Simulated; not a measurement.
# Zr2Al3N5: what a guessed cell relaxes into, part 2 of 4

Where does this trial cell of Zr2Al3N5 go when cell and atoms are let free?

DFT PBE, scalar-relativistic, plane waves, PAW. The steps go on from the part before.

### 3 Rough relaxation on the coarse mesh

input.yaml reads:

```yaml
crystal:
  lattice:
    - [1.67159068, 0.96509333, 13.64848079]
    - [-1.67159068, 0.96509333, 13.64848079]
    - [0.0, -1.93018666, 13.64848079]
  atoms:
    - { symbol: Zr, position: [0.6, 0.6, 0.6] }
    - { symbol: Zr, position: [0.4, 0.4, 0.4] }
    - { symbol: Al, position: [0.0, 0.0, 0.0] }
    - { symbol: Al, position: [0.2, 0.2, 0.2] }
    - { symbol: Al, position: [0.8, 0.8, 0.8] }
    - { symbol: "N", position: [0.3, 0.3, 0.3] }
    - { symbol: "N", position: [0.9, 0.9, 0.9] }
    - { symbol: "N", position: [0.5, 0.5, 0.5] }
    - { symbol: "N", position: [0.1, 0.1, 0.1] }
    - { symbol: "N", position: [0.7, 0.7, 0.7] }
basis:
  ecutwfc: 420
kpoints:
  mp_grid: { grid: [6, 6, 6] }
hamiltonian:
  xc: pbe
scf:
  occupations: { method: gaussian, width: 0.1 }
  lower_state_search: "off"
output:
  forces: true
  stress: true
  eigenvalues: true
relax:
  adjacent_minimum: "off"
  f_tol: 0.04
  max_steps: 70
  cell: { stress_tol: 0.4 }
```

The run is started by

```
> dft run input.yaml --threads 4 --pin off --max-ram 8192MiB --backend cpu --events-out ev --progress --plain --runs-dir out
```

Output:

```text
Warning: RAYON_NUM_THREADS=4 ignored (pool sized by the plan → 4); use --threads N
basis.fft_grid_basis auto: the FFT boxes are laid along the combinations [[1, 0, -1], [0, 1, -1], [0, 0, 1]] of the cell's own vectors, 3.343, 3.343 and 13.784 Å long. The dense box has 24×24×96 points. Along the cell's own vectors, as sized, it would have 96×96×96, 16.00 times as many. Of the 12 symmetry operations that the crystal satisfies within crystal.symmetry.tolerance (time reversal apart; of a slab, those that keep its plane) the dense box along the cell's own vectors carries 12, and the one as laid loses 8 of those. basis.fft_grid_basis: typed keeps the cell's own vectors: state it where this run's energies or levels are differenced outside the engine with another run's, or held beside a run that keeps those vectors.
Engine: dft, x86_64-unknown-linux-gnu
Pseudopotentials: kind: paw
Pseudopotential: Zr, paw, valence charge 12, recommended cutoff 420 eV (normal), Zr.paw
Pseudopotential: Al, paw, valence charge 3, recommended cutoff 420 eV (normal), Al.paw
Pseudopotential: N, paw, valence charge 5, recommended cutoff 420 eV (normal), N.paw
Functional definition: PBE
  parameter kappa = 0.804
  parameter beta = 0.06672455060314922
  exchange = pbe_x(kappa = kappa, mu = beta*pi^2/3)
  correlation = pbe_c(beta = beta)
Crystal: 10 atoms, lattice volume = 132.110 Å³
Basis set: ecut = 420 eV, 2607 PW (Γ), FFT grids on a1−a3, a2−a3, a3, exchange–correlation on 48×48×192 points (8 copies of the dense FFT grid, shifted against one another)
Bands: 39, of which v1, the nominal top of the filled ones, is band 29 counted from 1 (28 counted from 0)
Symmetry: 12 space group operations
Space group: R-3m (ITA 166), of the structure as read, at distance tolerance 5.1e-5 Å
k-points: 32 of 216
Non-local potential: Zr, projectors of the file, l = 0: 3, l = 1: 2, l = 2: 2, l = 3: 2
Non-local potential: Al, projectors of the file, l = 0: 2, l = 1: 2, l = 2: 1
Non-local potential: N, projectors of the file, l = 0: 2, l = 1: 2, l = 2: 1
PAW form: soft (Blöchl's): semilocal exchange-correlation on the pseudo side does not see the compensation charge
PAW one-centre angular grid: Zr, 590 points (default); XC on 64 Gauss nodes
PAW one-centre angular grid: Al, 110 points (default); XC on 64 Gauss nodes
PAW one-centre angular grid: N, 110 points (default); XC on 64 Gauss nodes
Initial density: superposition of atomic densities (neutral atoms: chi_scale 0, normalization atom), corrected by the library's trained network
Initial wavefunctions: pseudopotential atomic-orbital guess
Functional: x = pbe(κ = 0.804, μ = 0.2195149727645171), c = pbe(β = 0.06672455060314922)
SCF iter   1: F=—  HF=-11907.309690 eV  |F-HF|=—  |Δ(HF+E_count)|=         —  Δρ=7.15e-3  dr2=3.28e-1  ethr=1.77e-3  ⟨swp⟩=6.5  Hψ=5426  notcnv=0  defer=4
preconditioner: auto → Kerker (q_TF=auto, 2.379 Å⁻¹)  [metal: Δε(μ)=0.045 eV  Ē_g=8.841 eV  σ=0.100 eV  W_gap=0.24  n_scr=34 (ndim 8)  ℏωp=20.9 eV  f_vac=0.000  D(μ)=2.93/eV (n_scr^D=8)]
SCF iter   2: F=—  HF=-11907.287100 eV  |F-HF|=—  |Δ(HF+E_count)|=   2.26e-2  Δρ=4.05e-3  dr2=1.76e-1  ethr=5.66e-4  ⟨swp⟩=1.0  Hψ=1504  notcnv=0  defer=4
SCF iter   3: F=—  HF=-11907.266138 eV  |F-HF|=—  |Δ(HF+E_count)|=   2.10e-2  Δρ=1.28e-3  dr2=4.33e-2  ethr=3.04e-4  ⟨swp⟩=1.3  Hψ=1207  notcnv=0  defer=4
SCF iter   4: F=—  HF=-11907.260933 eV  |F-HF|=—  |Δ(HF+E_count)|=   5.20e-3  Δρ=7.67e-4  dr2=7.97e-3  ethr=7.47e-5  ⟨swp⟩=1.4  Hψ=1371  notcnv=0  defer=32
SCF iter   5: F=—  HF=-11907.260058 eV  |F-HF|=—  |Δ(HF+E_count)|=   8.75e-4  Δρ=3.13e-4  dr2=1.04e-3  ethr=1.37e-5  ⟨swp⟩=1.8  Hψ=1261  notcnv=0  defer=37
SCF iter   6: F=—  HF=-11907.259959 eV  |F-HF|=—  |Δ(HF+E_count)|=   9.85e-5  Δρ=1.55e-4  dr2=1.69e-4  ethr=1.79e-6  ⟨swp⟩=2.1  Hψ=1346  notcnv=0  defer=37
SCF iter   7: F=—  HF=-11907.259938 eV  |F-HF|=—  |Δ(HF+E_count)|=   2.15e-5  Δρ=5.19e-5  dr2=1.91e-5  ethr=2.92e-7  ⟨swp⟩=2.1  Hψ=1490  notcnv=0  defer=38
SCF iter   8: F=—  HF=-11907.259938 eV  |F-HF|=—  |Δ(HF+E_count)|=   5.80e-7  Δρ=1.59e-5  dr2=1.71e-6  ethr=3.30e-8  ⟨swp⟩=2.5  Hψ=1658  notcnv=0  defer=61
SCF iter   9: F=-11907.259938 eV  HF=-11907.259938 eV  |F-HF|=1.78e-8  |Δ(HF+E_count)|=   3.48e-7  Δρ=3.93e-6  dr2=3.74e-8  ethr=1.72e-10  ⟨swp⟩=10.1  Hψ=5978  notcnv=0
SCF 1 converged in 9 iterations: F = -11907.259938 eV  dr2 = 3.74e-8
relax step   1: F+E_penalty+E_count = -11907.25993783 eV  Δ(F+E_penalty+E_count) = +0.000e0 eV  max|allowed force component| = 1.254e0 eV/Å  Δτ_max = 0.0000 Å  P = -32.158 GPa  Ω = 132.110 Å³  (9 SCF iters, dr2 threshold 1.00e-7 eV, accepted)
Crystal: 10 atoms, lattice volume = 115.374 Å³
Basis set: ecut = 420 eV, 2289 PW (Γ), FFT grids on a1−a3, a2−a3, a3, exchange–correlation on 48×48×192 points (8 copies of the dense FFT grid, shifted against one another)
Initial density: handed on by an earlier stage of this run
Initial wavefunctions: those handed on with the density
iter 1 solved again at ethr=1.92e-3 eV; its pass at ethr=3.10e-3 eV (dr2=1.12e0 eV) is discarded
SCF iter   1: F=—  HF=-11910.819189 eV  |F-HF|=—  |Δ(HF+E_count)|=         —  Δρ=1.78e-2  dr2=1.12e0  ethr=1.92e-3  ⟨swp⟩=1.6  Hψ=6559  notcnv=0  defer=1
preconditioner: auto → Kerker (q_TF=auto, 2.433 Å⁻¹)  [metal: Δε(μ)=0.012 eV  Ē_g=9.931 eV  σ=0.100 eV  W_gap=0.06  n_scr=34 (ndim 8)  ℏωp=22.4 eV  f_vac=0.000  D(μ)=4.71/eV (n_scr^D=46)]
SCF iter   2: F=—  HF=-11910.686809 eV  |F-HF|=—  |Δ(HF+E_count)|=   1.32e-1  Δρ=8.45e-3  dr2=6.14e-1  ethr=1.92e-3  ⟨swp⟩=1.7  Hψ=1282  notcnv=0
SCF iter   3: F=—  HF=-11910.604532 eV  |F-HF|=—  |Δ(HF+E_count)|=   8.23e-2  Δρ=3.08e-3  dr2=2.14e-1  ethr=1.06e-3  ⟨swp⟩=2.4  Hψ=1562  notcnv=0
SCF iter   4: F=—  HF=-11910.577778 eV  |F-HF|=—  |Δ(HF+E_count)|=   2.68e-2  Δρ=1.69e-3  dr2=4.88e-2  ethr=3.69e-4  ⟨swp⟩=1.3  Hψ=1541  notcnv=0  defer=15
SCF iter   5: F=—  HF=-11910.570593 eV  |F-HF|=—  |Δ(HF+E_count)|=   7.18e-3  Δρ=7.91e-4  dr2=5.91e-3  ethr=8.42e-5  ⟨swp⟩=1.8  Hψ=1294  notcnv=0  defer=15
SCF iter   6: F=—  HF=-11910.569804 eV  |F-HF|=—  |Δ(HF+E_count)|=   7.89e-4  Δρ=4.25e-4  dr2=8.36e-4  ethr=1.02e-5  ⟨swp⟩=2.0  Hψ=1466  notcnv=0  defer=15
SCF iter   7: F=—  HF=-11910.569718 eV  |F-HF|=—  |Δ(HF+E_count)|=   8.62e-5  Δρ=1.49e-4  dr2=1.17e-4  ethr=1.44e-6  ⟨swp⟩=2.2  Hψ=1542  notcnv=0  defer=47
SCF iter   8: F=—  HF=-11910.569691 eV  |F-HF|=—  |Δ(HF+E_count)|=   2.66e-5  Δρ=5.26e-5  dr2=1.36e-5  ethr=2.01e-7  ⟨swp⟩=2.4  Hψ=1699  notcnv=0  defer=47
SCF iter   9: F=—  HF=-11910.569689 eV  |F-HF|=—  |Δ(HF+E_count)|=   2.63e-6  Δρ=2.29e-5  dr2=1.07e-6  ethr=2.35e-8  ⟨swp⟩=2.1  Hψ=1616  notcnv=0  defer=47
SCF iter  10: F=-11910.569688 eV  HF=-11910.569688 eV  |F-HF|=4.29e-8  |Δ(HF+E_count)|=   2.45e-7  Δρ=6.75e-6  dr2=7.46e-8  ethr=1.72e-9  ⟨swp⟩=11.4  Hψ=5625  notcnv=0
the search or the solves at the SCF's close seem to have found levels that the self-consistency loop had missed (the run counts 3). By its estimate they hold under 1e-12 electrons; where the run keeps them, the occupations were computed again with them
SCF 2 converged in 10 iterations: F = -11910.569688 eV  dr2 = 7.46e-8
relax step   2: F+E_penalty+E_count = -11910.56968838 eV  Δ(F+E_penalty+E_count) = -3.310e0 eV  max|allowed force component| = 1.913e0 eV/Å  Δτ_max = 0.0610 Å  P = -20.927 GPa  Ω = 115.374 Å³  energy of the carried Pulay correction = +3.895e-2 eV  (10 SCF iters, dr2 threshold 1.00e-6 eV, accepted)
Crystal: 10 atoms, lattice volume = 98.877 Å³
Basis set: ecut = 420 eV, 1901 PW (Γ), FFT grids on a1−a3, a2−a3, a3, exchange–correlation on 48×48×192 points (8 copies of the dense FFT grid, shifted against one another)
iter 1 solved again at ethr=1.51e-3 eV; its pass at ethr=3.10e-3 eV (dr2=8.78e-1 eV) is discarded
SCF iter   1: F=—  HF=-11912.551264 eV  |F-HF|=—  |Δ(HF+E_count)|=         —  Δρ=2.42e-2  dr2=8.78e-1  ethr=1.51e-3  ⟨swp⟩=1.9  Hψ=6953  notcnv=0
preconditioner: auto → Kerker (q_TF=auto, 2.496 Å⁻¹)  [metal: Δε(μ)=0.035 eV  Ē_g=10.992 eV  σ=0.100 eV  W_gap=0.20  n_scr=26 (ndim 8)  ℏωp=24.2 eV  f_vac=0.000  D(μ)=4.03/eV (n_scr^D=40)]
SCF iter   2: F=—  HF=-11912.390332 eV  |F-HF|=—  |Δ(HF+E_count)|=   1.61e-1  Δρ=7.73e-3  dr2=3.36e-1  ethr=1.51e-3  ⟨swp⟩=2.2  Hψ=2098  notcnv=0  defer=1
SCF iter   3: F=—  HF=-11912.366497 eV  |F-HF|=—  |Δ(HF+E_count)|=   2.38e-2  Δρ=4.71e-3  dr2=2.25e-1  ethr=5.78e-4  ⟨swp⟩=1.0  Hψ=1302  notcnv=0  defer=1
SCF iter   4: F=—  HF=-11912.338920 eV  |F-HF|=—  |Δ(HF+E_count)|=   2.76e-2  Δρ=1.79e-3  dr2=5.58e-2  ethr=3.88e-4  ⟨swp⟩=2.1  Hψ=1394  notcnv=0  defer=6
SCF iter   5: F=—  HF=-11912.330816 eV  |F-HF|=—  |Δ(HF+E_count)|=   8.10e-3  Δρ=1.02e-3  dr2=7.79e-3  ethr=9.61e-5  ⟨swp⟩=1.3  Hψ=1471  notcnv=0  defer=34
SCF iter   6: F=—  HF=-11912.329862 eV  |F-HF|=—  |Δ(HF+E_count)|=   9.53e-4  Δρ=3.78e-4  dr2=5.18e-4  ethr=1.34e-5  ⟨swp⟩=1.9  Hψ=1366  notcnv=0  defer=48
SCF iter   7: F=—  HF=-11912.329748 eV  |F-HF|=—  |Δ(HF+E_count)|=   1.14e-4  Δρ=1.48e-4  dr2=6.88e-5  ethr=8.93e-7  ⟨swp⟩=2.0  Hψ=1589  notcnv=0  defer=54
SCF iter   8: F=—  HF=-11912.329737 eV  |F-HF|=—  |Δ(HF+E_count)|=   1.11e-5  Δρ=4.98e-5  dr2=1.24e-5  ethr=1.19e-7  ⟨swp⟩=2.6  Hψ=1709  notcnv=0  defer=54
SCF iter   9: F=-11912.329734 eV  HF=-11912.329734 eV  |F-HF|=5.57e-7  |Δ(HF+E_count)|=   2.82e-6  Δρ=1.91e-5  dr2=8.07e-7  ethr=1.72e-9  ⟨swp⟩=11.4  Hψ=6474  notcnv=0
the search or the solves at the SCF's close seem to have found levels that the self-consistency loop had missed (the run counts 4). By its estimate they hold under 1e-12 electrons; where the run keeps them, the occupations were computed again with them
SCF 3 converged in 9 iterations: F = -11912.329734 eV  dr2 = 8.07e-7
relax step   3: F+E_penalty+E_count = -11912.32973367 eV  Δ(F+E_penalty+E_count) = -1.760e0 eV  max|allowed force component| = 7.882e-1 eV/Å  Δτ_max = 0.1765 Å  P = +3.936 GPa  Ω = 98.877 Å³  energy of the carried Pulay correction = +8.290e-2 eV  (9 SCF iters, dr2 threshold 1.00e-6 eV, accepted)
[... 14 lines left out ...]
relax step   4: F+E_penalty+E_count = -11912.33720789 eV  Δ(F+E_penalty+E_count) = -7.474e-3 eV  max|allowed force component| = 8.910e-1 eV/Å  Δτ_max = 0.0901 Å  P = -1.275 GPa  Ω = 100.830 Å³  energy of the carried Pulay correction = +7.737e-2 eV  (9 SCF iters, dr2 threshold 1.00e-6 eV, accepted)
[... 14 lines left out ...]
relax step   5: F+E_penalty+E_count = -11912.41090095 eV  Δ(F+E_penalty+E_count) = -7.369e-2 eV  max|allowed force component| = 3.807e-2 eV/Å  Δτ_max = 0.0513 Å  P = -0.246 GPa  Ω = 100.491 Å³  energy of the carried Pulay correction = +7.832e-2 eV  (9 SCF iters, dr2 threshold 1.00e-6 eV, accepted)
[... 12 lines left out ...]
relax step   6: F+E_penalty+E_count = -11912.41229749 eV  Δ(F+E_penalty+E_count) = -1.397e-3 eV  max|allowed force component| = 1.622e-2 eV/Å  Δτ_max = 0.0037 Å  P = +0.108 GPa  Ω = 100.330 Å³  energy of the carried Pulay correction = +7.878e-2 eV  (6 SCF iters, dr2 threshold 9.34e-7 eV, accepted)
[... 10 lines left out ...]
relax step   7: F+E_penalty+E_count = -11912.38948550 eV  Δ(F+E_penalty+E_count) = +2.281e-2 eV  max|allowed force component| = 1.564e-2 eV/Å  Δτ_max = 0.0000 Å  P = -0.350 GPa  Ω = 100.330 Å³  stress off target by 5.50e-1 GPa  SCF on the basis re-selected at this cell (its energy is not comparable with the rows above)  (6 SCF iters)
[... 12 lines left out ...]
relax step   8: F+E_penalty+E_count = -11912.39012453 eV  Δ(F+E_penalty+E_count) = -6.390e-4 eV  max|allowed force component| = 1.335e-2 eV/Å  Δτ_max = 0.0015 Å  P = +0.000 GPa  Ω = 100.180 Å³  energy of the carried Pulay correction = +4.159e-4 eV  (6 SCF iters, dr2 threshold 7.58e-7 eV, accepted)
iter 1 solved again at ethr=1.48e-8 eV; its pass at ethr=3.10e-3 eV (dr2=8.59e-6 eV) is discarded
SCF iter   1: F=—  HF=-11912.389697 eV  |F-HF|=—  |Δ(HF+E_count)|=         —  Δρ=8.92e-6  dr2=5.35e-8  ethr=1.48e-8  ⟨swp⟩=3.0  Hψ=9475  notcnv=0
SCF iter   2: F=—  HF=-11912.389724 eV  |F-HF|=—  |Δ(HF+E_count)|=   2.71e-5  Δρ=4.83e-6  dr2=2.88e-8  ethr=9.22e-11  ⟨swp⟩=2.0  Hψ=1922  notcnv=0
SCF iter   3: F=—  HF=-11912.389724 eV  |F-HF|=—  |Δ(HF+E_count)|=   4.92e-9  Δρ=1.16e-6  dr2=7.90e-9  ethr=4.97e-11  ⟨swp⟩=1.4  Hψ=1325  notcnv=0
iter 4 did not close the SCF: its close was put off for the readings that it lacked (scf_convergence_deferred on its scf_iter line)
SCF iter   4: F=-11912.389724 eV  HF=-11912.389724 eV  |F-HF|=1.64e-9  |Δ(HF+E_count)|=   1.38e-9  Δρ=7.11e-7  dr2=1.93e-9  ethr=1.36e-11  ⟨swp⟩=1.4  Hψ=1266  notcnv=0
iter 5 did not close the SCF: its close was put off for the readings that it lacked (scf_convergence_deferred on its scf_iter line)
SCF iter   5: F=-11912.389724 eV  HF=-11912.389724 eV  |F-HF|=2.87e-10  |Δ(HF+E_count)|=  1.46e-10  Δρ=2.36e-7  dr2=3.15e-10  ethr=3.34e-12  ⟨swp⟩=2.0  Hψ=1428  notcnv=0
SCF iter   6: F=-11912.389724 eV  HF=-11912.389724 eV  |F-HF|=8.00e-11  |Δ(HF+E_count)|=  2.91e-11  Δρ=6.71e-8  dr2=8.34e-11  ethr=1.00e-12  ⟨swp⟩=2.9  Hψ=3377  notcnv=0
SCF 9 converged in 6 iterations: F = -11912.389724 eV  dr2 = 8.34e-11
relax step   9: F+E_penalty+E_count = -11912.38972402 eV  Δ(F+E_penalty+E_count) = +4.005e-4 eV  max|allowed force component| = 1.352e-2 eV/Å  Δτ_max = 0.0000 Å  P = -0.005 GPa  Ω = 100.180 Å³  stress off target by 1.78e-2 GPa  SCF on the basis re-selected at this cell (its energy is not comparable with the rows above)  (6 SCF iters)
basis re-selected at this cell: Δ(F+E_penalty+E_count) = +4.005e-4 eV, ΔP = -0.005 GPa vs the last step (what re-selecting the basis moved, of the pressure what is left beyond the Pulay correction that the steps carried, after the strain that the cell walked since its last selection, with what the two solves' SCF thresholds leave and, on support functions, any second-order correction that the steps lacked; it is no measure of the basis error at this ecutwfc). This SCF's stress stands 1.78e-2 GPa from its target on what of the cell is left free (relax.cell.stress_tol is 4.00e-1 GPa) and its largest allowed force component is 1.35e-2 eV/Å (relax.f_tol is 4.00e-2 eV/Å): within both
SCF converged after 6 iterations
Free energy (F): -11912.389724 eV
Harris-Foulkes:  -11912.389724 eV  (|F-HF|=8.00e-11)
Internal energy: -11912.369410 eV  (E = F + TS)
E sigma→0 (E₀):  -11912.379567 eV
Entropy (-TS):   -0.020314 eV (-2.031 meV/atom)
Fermi energy:    14.710853 eV
--- Per-component energies (eV) ---
  E_band       = 24.347545
  E_kinetic    = 1418.335519
  E_local      = -2429.415586  (includes V_loc(G=0)·N_el)
  E_nonlocal   = 408.411184
  E_hartree    = 880.121028
  E_xc         = -756.071340
  E_vxc        = -868.669530  (∫ρ·V_xc dr)
  E_paw        = -7944.310461  (= ΣΔE_a)
  E_vpaw       = -264.556341  (= ΣTr[D̂ρ^β])
  E_aug_tail   = 0.000502  (compensation charges beyond the density's cutoff)
  E_ewald      = -3489.440257
  E_smearing   = -0.020314  (= −TS)
  E_closure    = -0.000000  (closes the sum)
  Σ components = -11912.389724   (vs F -11912.389724, Δ=0.00e0)
--- Forces (eV/Å), atoms counted from 1 ---
  atom   1  Zr    -0.00000000     0.00000000    -0.01352174
  atom   2  Zr     0.00000000    -0.00000000     0.01352174
  atom   3  Al    -0.00000000     0.00000000     0.00000000
  atom   4  Al    -0.00000000     0.00000000     0.00618391
  atom   5  Al     0.00000000    -0.00000000    -0.00618391
  atom   6  N      0.00000000     0.00000000     0.00481890
  atom   7  N      0.00000000    -0.00000000     0.00654086
  atom   8  N      0.00000000     0.00000000     0.00000000
  atom   9  N      0.00000000     0.00000000    -0.00654086
  atom  10  N      0.00000000     0.00000000    -0.00481890
  max |Σ_I F_I| component: 2.31e-18 eV/Å
--- Stress (GPa, compression-positive) ---
       -0.015797       0.000000      -0.000000
        0.000000      -0.015797       0.000000
       -0.000000       0.000000       0.017762
  P = ⅓ Tr σ = -0.0046 GPa (-0.046 kbar)
--- Band table (eV; the first three rows and the last of 32) ---
  k-point 0: bands = ["-34.5884", "-34.5884", "-12.9616", "-12.9489", "-12.0364", "-12.0364", "-12.0363", "-12.0363", "-3.0616", "-2.3389", "-1.7511", "-0.3238", "-0.1923", "6.9544", "7.2315", "9.9620", "10.2341", "10.8394", "10.8394", "10.9936", "10.9936", "12.2246", "12.2246", "12.2710", "12.2710", "12.7607", "12.7607", "12.9162", "14.6661", "15.3689", "16.1023", "16.1023", "16.2720", "16.2720", "18.0413", "18.4869", "18.8829", "18.8829", "18.9708"]
  k-point 1: bands = ["-34.5372", "-34.5372", "-12.8629", "-12.8525", "-12.4319", "-12.4314", "-12.1171", "-12.1170", "-2.6216", "-1.9972", "-1.3585", "-0.1819", "-0.1244", "7.1992", "7.6105", "9.0311", "9.9534", "10.0821", "10.1887", "10.7534", "10.9716", "10.9866", "11.2536", "11.6291", "11.7228", "12.0369", "12.2909", "12.4282", "14.7915", "15.0378", "15.8708", "16.1485", "16.7736", "16.9053", "18.0383", "18.6114", "19.1823", "19.3599", "19.5982"]
  k-point 2: bands = ["-34.4329", "-34.4329", "-13.1585", "-13.1578", "-12.6549", "-12.6496", "-12.2742", "-12.2741", "-1.5421", "-1.2174", "-0.5835", "-0.1397", "0.2686", "7.0158", "7.1499", "7.6396", "8.0858", "8.3948", "9.3720", "9.7196", "10.2828", "10.4378", "10.8173", "11.3476", "11.4130", "11.4592", "11.6957", "12.1875", "13.3393", "14.1495", "17.2036", "17.5269", "18.4678", "18.5658", "18.5904", "19.1401", "19.6204", "19.9422", "20.0498"]
  k-point 31: bands = ["-34.5884", "-34.5884", "-12.9613", "-12.9491", "-12.0364", "-12.0364", "-12.0363", "-12.0363", "-2.9955", "-2.5626", "-1.3256", "-0.8900", "0.1143", "6.5593", "8.2157", "8.6074", "10.8214", "10.8214", "11.0230", "11.0230", "11.7281", "11.9619", "12.0581", "12.0581", "12.5541", "12.5541", "12.6298", "12.6298", "15.1173", "15.1681", "16.1260", "16.1260", "16.2511", "16.2511", "18.1273", "18.4370", "18.6885", "18.8508", "18.8508"]
--- Relaxed structure (7 steps of the walk, 7 accepted, 2 SCFs on fresh bases) ---
  F+E_penalty+E_count = -11912.38972402 eV   max|allowed force component| = 1.352e-2 eV/Å   (the final SCF, on the basis selected at the relaxed cell)
  cell:  # Å, volume = 100.1799 Å³
    - [1.508560934603667, 0.8709680616823805, 12.707624417756774]
    - [-1.508560934603667, 0.8709680616823805, 12.707624417756774]
    - [1.2268696428568645e-33, -1.741936123364761, 12.707624417756774]
  atoms:
    - { symbol: Zr, position: [0.598729708750781, 0.598729708750781, 0.598729708750781] }
    - { symbol: Zr, position: [0.40127029124921904, 0.40127029124921904, 0.40127029124921904] }
    - { symbol: Al, position: [-5.057525403522286e-20, -5.0575254035222706e-20, -5.0575254035222585e-20] }
    - { symbol: Al, position: [0.19744052083377606, 0.19744052083377606, 0.19744052083377606] }
    - { symbol: Al, position: [0.8025594791662239, 0.8025594791662239, 0.8025594791662239] }
    - { symbol: N, position: [0.3039119373403974, 0.3039119373403974, 0.3039119373403974] }
    - { symbol: N, position: [0.8933740786846887, 0.8933740786846887, 0.8933740786846887] }
    - { symbol: N, position: [0.5, 0.5, 0.5] }
    - { symbol: N, position: [0.10662592131531144, 0.10662592131531144, 0.10662592131531144] }
    - { symbol: N, position: [0.6960880626596025, 0.6960880626596025, 0.6960880626596025] }
```

Wall time 10 s (4 threads of AMD EPYC 9R45 (Zen 5), shared host); peak memory 0.63 GiB.

Step by step:

```csv
step,energy from step 1 (eV/cell),largest force component (eV/Å),pressure (GPa),volume (Å³)
1,0.0000,1.2539,-32.16,132.11
2,-3.3098,1.9128,-20.93,115.37
3,-5.0698,0.7882,3.94,98.88
4,-5.0773,0.8910,-1.28,100.83
5,-5.1510,0.0381,-0.25,100.49
6,-5.1524,0.0162,0.11,100.33
7,-5.1295,0.0156,-0.35,100.33
8,-5.1302,0.0134,0.00,100.18
9,-5.1298,0.0135,0.00,100.18
```

Step 1 is the start. Steps 7, 9 each repeat the geometry before them on a plane-wave basis chosen anew, so the energy can jump there without any move.

Lengths and angles in the start's conventional setting:

|  | before | after | change |
| --- | --- | --- | --- |
| a (Å) | 3.343 | 3.017 | -9.8 % |
| b (Å) | 3.343 | 3.017 | -9.8 % |
| c (Å) | 40.945 | 38.123 | -6.9 % |
| volume (Å³/atom) | 13.21 | 10.02 | -24.2 % |
| shortest distance (Å) | 2.364 | 2.069 | -12.5 % |
| space group (0.01 Å) | R-3m | R-3m | same |

Forces and stress were held to the start's 12 operations: a distortion of lower symmetry was not tested.

(Continued in part 3 of 4.)
